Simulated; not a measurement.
# AlO2: the cost of one run

Method: DFT LDA, scalar-relativistic, plane waves, PAW.

3 further runs of the same task are left out: 3 set aside as unsound or not needed. Runs told in other sessions of the task aren't counted.

## (1) Starting point

The structure is orthorhombic, space group Ima2 (No. 46). Conventional cell: a = 9.789 Å, b = 8.533 Å, c = 5.091 Å, α = 90.00°, β = 90.00°, γ = 90.00°. Si (site symmetry 1) is surrounded by 4 O at 1.60 to 1.61 Å. Around O (site symmetry 1) lie 2 Si at 1.61 Å. O (site symmetry 2) has 2 Si at 1.60 Å in its first shell of neighbours. O (site symmetry m) has 2 Si at 1.61 Å in its first shell of neighbours.

Structure file:

```xyz
12
Lattice="-4.8947 4.2667 2.5455 4.8947 -4.2667 2.5455 4.8947 4.2667 -2.5455" Properties=species:S:1:pos:R:3 pbc="T T T"
Si    0.8968    2.9824    2.5474
Si    3.9979    1.2843    0.0018
Si    3.9979    2.9824    2.5474
Si    0.8968    1.2843    0.0018
O     0.5651    1.8249    3.6159
O     0.0000    0.0000    0.3117
O     0.5651    2.4418    1.0704
O     4.3296    2.4418    1.0704
O     2.4473    0.8665    0.1170
O     2.4473    3.4002    2.6625
O     4.8947    0.0000    0.3117
O    -0.5651    6.0916    1.0704
```

It goes back to an entry of the Materials Project, which need not be the stable form.

It is the result of an earlier relaxation at this level (volume 17.72 Å³/atom; gap on the mesh: 5.68 eV).

## (2) Si → Al: the starting cell

AlO2 starts from the relaxed positions of SiO2, with all lengths scaled by 1.025, a guess from tabulated radii.

## (3) Quick check of gap, pressure and forces (AlO2)

The input, input.yaml:

```yaml
crystal:
  lattice:
    - [-5.0174074353, 4.3736807069, 2.6093578665]
    - [5.0174074353, -4.3736807069, 2.6093578665]
    - [5.0174074353, 4.3736807069, -2.6093578665]
  atoms:
    - { symbol: Al, position: [0.8498617486, 0.5919712417, 0.4411108089] }
    - { symbol: Al, position: [0.1508604328, 0.4087509397, 0.5588891911] }
    - { symbol: Al, position: [0.8498617486, 0.9087509397, 0.7578905069] }
    - { symbol: Al, position: [0.1508604328, 0.0919712417, 0.2421094931] }
    - { symbol: O, position: [0.9240988431, 0.7679704984, 0.2715787226] }
    - { symbol: O, position: [0.0612253287, 0.0612253287, 0.0] }
    - { symbol: O, position: [0.4963917758, 0.2679704984, 0.3438716552] }
    - { symbol: O, position: [0.4963917758, 0.6525201206, 0.7284212774] }
    - { symbol: O, position: [0.1245195316, 0.2729808509, 0.3515386808] }
    - { symbol: O, position: [0.9214421701, 0.7729808509, 0.6484613192] }
    - { symbol: O, position: [0.0612253287, 0.5612253287, 0.5] }
    - { symbol: O, position: [0.9240988431, 0.1525201206, 0.6561283448] }
basis:
  ecutwfc: 420
kpoints:
  mp_grid: { grid: [4, 4, 4] }
hamiltonian:
  xc: lda
scf:
  occupations: { method: gaussian, width: 0.1 }
output:
  forces: true
  stress: true
  eigenvalues: true
```

Run with:

```bash
$ dft run input.yaml --threads 2 --pin off --max-ram 5120MiB --backend cpu --events-out ev --progress --plain --runs-dir out
```

**Question.** How long does this run take on 2 threads of Arm Neoverse V1, shared host, and how much memory does it need?

About 8.5 s, with a peak of 0.44 GiB.
